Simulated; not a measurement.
# Filling a jellium sphere with rs = 4.2 bohr, 14 to 17 electrons, part 2 of 2

a radial solver, non-relativistic spin-polarised Kohn-Sham, LDA (Slater exchange, Perdew-Wang correlation), spherically averaged shells.

## (4) Electron number 16

Trying: add 1d down. Settings:

```ini
kind = jellium
xc = PW
rs = 4.2  # bohr
electrons = 16
background = 16  # e
configuration = 1s2 1p6 1d(up 5, down 3)
```

Main fields of the result record, rounded:

```text
{
  "status": "converged",
  "energy_total [hartree]": -1.07371819,
  "energy_kinetic [hartree]": 0.9447222,
  "energy_external [hartree]": -28.63494,
  "energy_hartree [hartree]": 14.15412,
  "energy_xc [hartree]": -2.051001,
  "energy_background [hartree]": 14.51338,
  "orbitals [level, occupation, hartree, mean radius in bohr]": [
    ["1s up", 1, -0.175639, 6.51771],
    ["1p up", 3, -0.145191, 7.84125],
    ["1d up", 5, -0.107972, 8.79334],
    ["1s down", 1, -0.171095, 6.3933],
    ["1p down", 3, -0.13949, 7.82507],
    ["1d down", 3, -0.102129, 8.83384]
  ],
  "r2_mean [bohr^2]": 72.05,
  "mag [bohr magneton]": 2,
  "err": 1.9e-10,
  "spill_out [electrons]": 2.325123
}
```

Trying: add 2s up. Changed: configuration = 1s2 1p6 1d(up 5, down 2) 2s(up 1, down 0).

Result:

```text
{
  "status": "converged",
  "energy_total [hartree]": -1.0661948,
  "energy_kinetic [hartree]": 0.9470527,
  "energy_external [hartree]": -28.61011,
  "energy_hartree [hartree]": 14.12746,
  "energy_xc [hartree]": -2.043982,
  "energy_background [hartree]": 14.51338,
  "orbitals [level, occupation, hartree, mean radius in bohr]": [
    ["1s up", 1, -0.178186, 6.65112],
    ["1p up", 3, -0.148954, 7.90116],
    ["1d up", 5, -0.112296, 8.80349],
    ["2s up", 1, -0.0951151, 7.35378],
    ["1s down", 1, -0.165725, 6.83683],
    ["1p down", 3, -0.138068, 7.96251],
    ["1d down", 2, -0.101968, 8.87432]
  ],
  "r2_mean [bohr^2]": 72.38034,
  "mag [bohr magneton]": 4,
  "err": 2.4e-10,
  "spill_out [electrons]": 2.435405
}
```

Trying: add 2s down. Changed: configuration = 1s2 1p6 1d(up 5, down 2) 2s(up 0, down 1).

Result:

```text
{
  "status": "converged",
  "energy_total [hartree]": -1.0619214,
  "energy_kinetic [hartree]": 0.9476607,
  "energy_external [hartree]": -28.60669,
  "energy_hartree [hartree]": 14.12397,
  "energy_xc [hartree]": -2.04025,
  "energy_background [hartree]": 14.51338,
  "orbitals [level, occupation, hartree, mean radius in bohr]": [
    ["1s up", 1, -0.173867, 6.95734],
    ["1p up", 3, -0.147242, 7.9642],
    ["1d up", 5, -0.111169, 8.80561],
    ["1s down", 1, -0.171326, 6.47872],
    ["1p down", 3, -0.140543, 7.88349],
    ["1d down", 2, -0.103727, 8.86659],
    ["2s down", 1, -0.0911028, 7.4924]
  ],
  "r2_mean [bohr^2]": 72.42316,
  "mag [bohr magneton]": 2,
  "err": 9.9e-10,
  "spill_out [electrons]": 2.436313
}
```

Trying: move 1d down to 2s up: the same state as a run above.

Trying: move 1d down to 2s down: the same state as a run above.

Trying: move 1d up to 1d down. Changed: configuration = 1s2 1p6 1d(up 4, down 4).

Result:

```text
{
  "status": "converged",
  "energy_total [hartree]": -1.0708013,
  "energy_kinetic [hartree]": 0.9441018,
  "energy_external [hartree]": -28.63267,
  "energy_hartree [hartree]": 14.15195,
  "energy_xc [hartree]": -2.047564,
  "energy_background [hartree]": 14.51338,
  "orbitals [level, occupation, hartree, mean radius in bohr]": [
    ["1s up", 1, -0.173578, 6.45693],
    ["1p up", 3, -0.142568, 7.83235],
    ["1d up", 4, -0.105269, 8.81127],
    ["1s down", 1, -0.173578, 6.45693],
    ["1p down", 3, -0.142568, 7.83235],
    ["1d down", 4, -0.105269, 8.81127]
  ],
  "r2_mean [bohr^2]": 72.0764,
  "mag [bohr magneton]": 0,
  "err": 1.4e-09,
  "spill_out [electrons]": 2.329258
}
```

The cation, at the same background. Changed: electrons = 15, configuration = 1s2 1p6 1d(up 5, down 2).

Result:

```text
{
  "status": "converged",
  "energy_total [hartree]": -0.930131588,
  "energy_kinetic [hartree]": 0.917417,
  "energy_external [hartree]": -27.20311,
  "energy_hartree [hartree]": 12.78239,
  "energy_xc [hartree]": -1.940209,
  "energy_background [hartree]": 14.51338,
  "orbitals [level, occupation, hartree, mean radius in bohr]": [
    ["1s up", 1, -0.264447, 6.48529],
    ["1p up", 3, -0.233694, 7.69945],
    ["1d up", 5, -0.195091, 8.56699],
    ["1s down", 1, -0.257079, 6.29868],
    ["1p down", 3, -0.224507, 7.6691],
    ["1d down", 2, -0.185604, 8.61332]
  ],
  "r2_mean [bohr^2]": 68.09119,
  "mag [bohr magneton]": 3,
  "err": 1.1e-10,
  "spill_out [electrons]": 1.755383
}
```

The anion, at the same background. Changed: electrons = 17, configuration = 1s2 1p6 1d(up 5, down 4).

Result:

```text
{
  "status": "converged",
  "energy_total [hartree]": -1.1356693,
  "energy_kinetic [hartree]": 0.9626613,
  "energy_external [hartree]": -29.99426,
  "energy_hartree [hartree]": 15.53815,
  "energy_xc [hartree]": -2.155598,
  "energy_background [hartree]": 14.51338,
  "orbitals [level, occupation, hartree, mean radius in bohr]": [
    ["1s up", 1, -0.0914423, 6.53062],
    ["1p up", 3, -0.0611379, 7.97977],
    ["1d up", 5, -0.0252224, 9.05441],
    ["1s down", 1, -0.0893345, 6.46832],
    ["1p down", 3, -0.0584734, 7.9743],
    ["1d down", 4, -0.022521, 9.0832]
  ],
  "r2_mean [bohr^2]": 76.50743,
  "mag [bohr magneton]": 1,
  "err": 5.6e-10,
  "spill_out [electrons]": 3.016314
}
```

| candidate | configuration | above the lowest (eV) |
| --- | --- | --- |
| add 1d down | 1s2 1p6 1d(up 5, down 3) | lowest |
| add 2s up | 1s2 1p6 1d(up 5, down 2) 2s(up 1, down 0) | 0.205 |
| add 2s down | 1s2 1p6 1d(up 5, down 2) 2s(up 0, down 1) | 0.321 |
| move 1d down to 2s up | 1s2 1p6 1d(up 5, down 2) 2s(up 1, down 0) | 0.205 |
| move 1d down to 2s down | 1s2 1p6 1d(up 5, down 2) 2s(up 0, down 1) | 0.321 |
| move 1d up to 1d down | 1s2 1p6 1d(up 4, down 4) | 0.0794 |

The series goes on from 1s2 1p6 1d(up 5, down 3).

From the same record, its empty bound levels (hartree) and its density (bohr, e/bohr³):

```text
empty: [["2s up", -0.093104], ["1f up", -0.065519], ["2p up", -0.047492], ["2s down", -0.090345], ["1f down", -0.060086], ["2p down", -0.04467]]
r: [0.3395, 1.193, 2.046, 2.899, 3.752, 4.605, 5.459, 6.312, 7.165, 8.018, 8.871, 9.724, 10.58, 11.43, 12.28, 13.14, 13.99, 14.84, 15.7, 16.55]
n: [0.001623, 0.001734, 0.00197, 0.002328, 0.00278, 0.003267, 0.003692, 0.00393, 0.003863, 0.003428, 0.00269, 0.001836, 0.001087, 0.0005751, 0.0002812, 0.0001289, 5.743e-05, 2.488e-05, 1.047e-05, 4.392e-06]
```

## (5) Electron number 17

Trying: add 1d down. Settings:

```ini
kind = jellium
xc = PW
rs = 4.2  # bohr
electrons = 17
background = 17  # e
configuration = 1s2 1p6 1d(up 5, down 4)
```

Main fields of the result record, rounded:

```text
{
  "status": "converged",
  "energy_total [hartree]": -1.15516364,
  "energy_kinetic [hartree]": 0.9936315,
  "energy_external [hartree]": -31.7073,
  "energy_hartree [hartree]": 15.68546,
  "energy_xc [hartree]": -2.183433,
  "energy_background [hartree]": 16.05647,
  "orbitals [level, occupation, hartree, mean radius in bohr]": [
    ["1s up", 1, -0.175091, 6.56159],
    ["1p up", 3, -0.145071, 7.95455],
    ["1d up", 5, -0.108909, 8.92308],
    ["1s down", 1, -0.172944, 6.49882],
    ["1p down", 3, -0.142365, 7.94681],
    ["1d down", 4, -0.106137, 8.94259]
  ],
  "r2_mean [bohr^2]": 74.68798,
  "mag [bohr magneton]": 1,
  "err": 1.5e-10,
  "spill_out [electrons]": 2.404654
}
```

Trying: add 2s up. Changed: configuration = 1s2 1p6 1d(up 5, down 3) 2s(up 1, down 0).

Result:

```text
{
  "status": "converged",
  "energy_total [hartree]": -1.14620422,
  "energy_kinetic [hartree]": 0.9969132,
  "energy_external [hartree]": -31.68318,
  "energy_hartree [hartree]": 15.65811,
  "energy_xc [hartree]": -2.174516,
  "energy_background [hartree]": 16.05647,
  "orbitals [level, occupation, hartree, mean radius in bohr]": [
    ["1s up", 1, -0.177472, 6.70336],
    ["1p up", 3, -0.148702, 8.01494],
    ["1d up", 5, -0.11308, 8.9311],
    ["2s up", 1, -0.0976558, 7.39113],
    ["1s down", 1, -0.167806, 6.96008],
    ["1p down", 3, -0.141133, 8.085],
    ["1d down", 3, -0.106121, 8.98068]
  ],
  "r2_mean [bohr^2]": 74.98122,
  "mag [bohr magneton]": 3,
  "err": 4e-10,
  "spill_out [electrons]": 2.506555
}
```

Trying: add 2s down. Changed: configuration = 1s2 1p6 1d(up 5, down 3) 2s(up 0, down 1).

Result:

```text
{
  "status": "converged",
  "energy_total [hartree]": -1.143513,
  "energy_kinetic [hartree]": 0.997341,
  "energy_external [hartree]": -31.68109,
  "energy_hartree [hartree]": 15.65598,
  "energy_xc [hartree]": -2.172219,
  "energy_background [hartree]": 16.05647,
  "orbitals [level, occupation, hartree, mean radius in bohr]": [
    ["1s up", 1, -0.172941, 7.03884],
    ["1p up", 3, -0.146912, 8.085],
    ["1d up", 5, -0.111909, 8.93646],
    ["1s down", 1, -0.17313, 6.58864],
    ["1p down", 3, -0.143373, 8.00388],
    ["1d down", 3, -0.107655, 8.97128],
    ["2s down", 1, -0.0951069, 7.48184]
  ],
  "r2_mean [bohr^2]": 75.00511,
  "mag [bohr magneton]": 1,
  "err": 2.7e-10,
  "spill_out [electrons]": 2.50706
}
```

Trying: move 1d down to 2s up: the same state as a run above.

Trying: move 1d down to 2s down: the same state as a run above.

The cation, at the same background. Changed: electrons = 16, configuration = 1s2 1p6 1d(up 5, down 3).

Result:

```text
{
  "status": "converged",
  "energy_total [hartree]": -1.00802251,
  "energy_kinetic [hartree]": 0.9681045,
  "energy_external [hartree]": -30.21246,
  "energy_hartree [hartree]": 14.24994,
  "energy_xc [hartree]": -2.070081,
  "energy_background [hartree]": 16.05647,
  "orbitals [level, occupation, hartree, mean radius in bohr]": [
    ["1s up", 1, -0.262328, 6.53729],
    ["1p up", 3, -0.23207, 7.81831],
    ["1d up", 5, -0.194635, 8.70466],
    ["1s down", 1, -0.257708, 6.41276],
    ["1p down", 3, -0.226292, 7.79941],
    ["1d down", 3, -0.188679, 8.73506]
  ],
  "r2_mean [bohr^2]": 70.86464,
  "mag [bohr magneton]": 2,
  "err": 1.2e-10,
  "spill_out [electrons]": 1.840129
}
```

The anion, at the same background. Changed: electrons = 18, configuration = 1s2 1p6 1d10.

Result:

```text
{
  "status": "converged",
  "energy_total [hartree]": -1.22150034,
  "energy_kinetic [hartree]": 1.010445,
  "energy_external [hartree]": -33.13125,
  "energy_hartree [hartree]": 17.13346,
  "energy_xc [hartree]": -2.29063,
  "energy_background [hartree]": 16.05647,
  "orbitals [level, occupation, hartree, mean radius in bohr]": [
    ["1s up", 1, -0.0921192, 6.56761],
    ["1p up", 3, -0.0621913, 8.08784],
    ["1d up", 5, -0.027231, 9.17342],
    ["1s down", 1, -0.0921192, 6.56761],
    ["1p down", 3, -0.0621913, 8.08784],
    ["1d down", 5, -0.027231, 9.17342]
  ],
  "r2_mean [bohr^2]": 78.96264,
  "mag [bohr magneton]": 0,
  "err": 5.3e-11,
  "spill_out [electrons]": 3.085515
}
```

| candidate | configuration | above the lowest (eV) |
| --- | --- | --- |
| add 1d down | 1s2 1p6 1d(up 5, down 4) | lowest |
| add 2s up | 1s2 1p6 1d(up 5, down 3) 2s(up 1, down 0) | 0.244 |
| add 2s down | 1s2 1p6 1d(up 5, down 3) 2s(up 0, down 1) | 0.317 |
| move 1d down to 2s up | 1s2 1p6 1d(up 5, down 3) 2s(up 1, down 0) | 0.244 |
| move 1d down to 2s down | 1s2 1p6 1d(up 5, down 3) 2s(up 0, down 1) | 0.317 |

The series goes on from 1s2 1p6 1d(up 5, down 4).

## (6) Trends over these counts

| N | configuration | unpaired | E/N (eV) | ionisation (eV) | affinity (eV) | second difference (eV) | spill-out (e) |
| --- | --- | --- | --- | --- | --- | --- | --- |
| 14 | 1s2 1p6 1d(up 5, down 1) | 4 | -1.798 | 3.65 | 1.39 | -0.165 | 2.15 |
| 15 | 1s2 1p6 1d(up 5, down 2) | 3 | -1.808 | 3.79 | 1.55 | -0.141 | 2.24 |
| 16 | 1s2 1p6 1d(up 5, down 3) | 2 | -1.826 | 3.91 | 1.69 | -0.122 | 2.33 |
| 17 | 1s2 1p6 1d(up 5, down 4) | 1 | -1.849 | 4.00 | 1.81 | - | 2.40 |

The second difference is E(N+1) + E(N-1) - 2E(N) of neutral clusters.

Density of N = 17:

r (bohr), 1000 × density and a bar:
```
     0.35       1.62 ############
     1.65       1.81 ##############
     2.95       2.29 #################
     4.25       2.98 #######################
     5.56       3.67 ############################
     6.86       3.96 ##############################
     8.16       3.48 ##########################
     9.47       2.31 #################
    10.77       1.10 ########
    12.07       0.40 ###
    13.38       0.13 #
    14.68       0.04 
    15.98       0.01 
    17.28       0.00
```

## (7) Outcome

The summary covers parts 1 to 2.

```
                 quantity                                  value
       closed shells at N                     none in this range
largest second difference  -0.122 eV at N = 16 (of N = 14 to 16)
  most unpaired electrons                            4 at N = 14
      ionisation energies                        3.65 to 4.00 eV
  configuration at N = 17               1s2 1p6 1d(up 5, down 4)
```

What this shows: No closed-shell configuration falls in this range. Among the lowest states kept at each count, up to 4 electrons are unpaired (N = 14), since exchange favours parallel spins. The ions keep the filling of the neutral cluster, less or plus one electron, without a search of their own. Only a few candidates are tried at each count, so a lower state may have been missed.
